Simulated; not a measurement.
# Ti2FeS4: the cost of one run

Computed with an electronic-structure code (DFT PBE+D3(BJ), scalar-relativistic, plane waves, PAW, unless a step's input says otherwise).

The COD entry's cell or inner coordinates are ideal or old and differ from later refinements, so a difference from it is no clean test against experiment.

## (1) The structure to begin with

It takes space group C2/m (No. 12, monoclinic). Conventional cell: a = 13.340 Å, b = 3.437 Å, c = 5.953 Å, α = 90.00°, β = 116.40°, γ = 90.00°. Around Ti (site symmetry m) lie 6 S at 2.48 Å. Around Fe (site symmetry 2/m) lie 6 S at 2.48 to 2.49 Å. Around S (site symmetry m) lie 3 Ti at 2.48 Å and 2 Fe at 2.48 Å. S (site symmetry m) is surrounded by 3 Ti at 2.48 Å and 1 Fe at 2.49 Å.

As a file:

```cif
data_structure
_symmetry_space_group_name_H-M 'P 1'
_symmetry_Int_Tables_number 1
_cell_length_a 6.8876
_cell_length_b 6.8876
_cell_length_c 5.9530
_cell_angle_alpha 115.508
_cell_angle_beta 115.508
_cell_angle_gamma 28.896
_cell_volume 122.23
loop_
_atom_site_label
_atom_site_type_symbol
_atom_site_fract_x
_atom_site_fract_y
_atom_site_fract_z
_atom_site_occupancy
Ti1 Ti 0.25000 0.25000 0.25000 1
Ti2 Ti 0.75000 0.75000 0.75000 1
Fe1 Fe 0.00000 0.00000 0.00000 1
S1 S 0.37500 0.37500 0.04167 1
S2 S 0.62500 0.62500 0.95833 1
S3 S 0.87500 0.87500 0.54167 1
S4 S 0.12500 0.12500 0.45833 1
```

The structure comes from the Crystallography Open Database.

(A quick probe on a coarse mesh, which set the mesh and smearing, is not shown.)

## (3) Coarse relaxation

input.yaml

```yaml
crystal:
  lattice:
    - [6.6697945058, -1.7185, 0.0]
    - [6.6697945058, 1.7185, 0.0]
    - [-2.6473131945, 0.0, 5.3319735418]
  atoms:
    - { symbol: Ti, position: [0.25, 0.25, 0.25], spin: -0.29 }
    - { symbol: Ti, position: [0.75, 0.75, 0.75], spin: -0.29 }
    - { symbol: Fe, position: [0.0, 0.0, 0.0], spin: 3.07 }
    - { symbol: S, position: [0.375, 0.375, 0.04167] }
    - { symbol: S, position: [0.625, 0.625, 0.95833] }
    - { symbol: S, position: [0.875, 0.875, 0.54167] }
    - { symbol: S, position: [0.125, 0.125, 0.45833] }
basis:
  ecutwfc: 420
kpoints:
  mp_grid: { grid: [6, 6, 4] }
hamiltonian:
  xc: pbe
  dispersion: d3bj
scf:
  occupations: { method: gaussian, width: 0.1 }
output:
  forces: true
  stress: true
  eigenvalues: true
  populations: true
magnetization:
  spin_polarized: true
relax:
  adjacent_minimum: "off"
  f_tol: 0.05
  max_steps: 70
  cell: { stress_tol: 0.5 }
```

On the command line:

```
$ dft run input.yaml --threads 2 --pin off --max-ram 5120MiB --backend cpu --events-out ev --progress --plain --runs-dir out
```

**Question.** How long does this run take on 2 threads of Arm Neoverse N1, shared host, and how much memory does it need?

About 6.4 min, with a peak of 0.7 GiB.
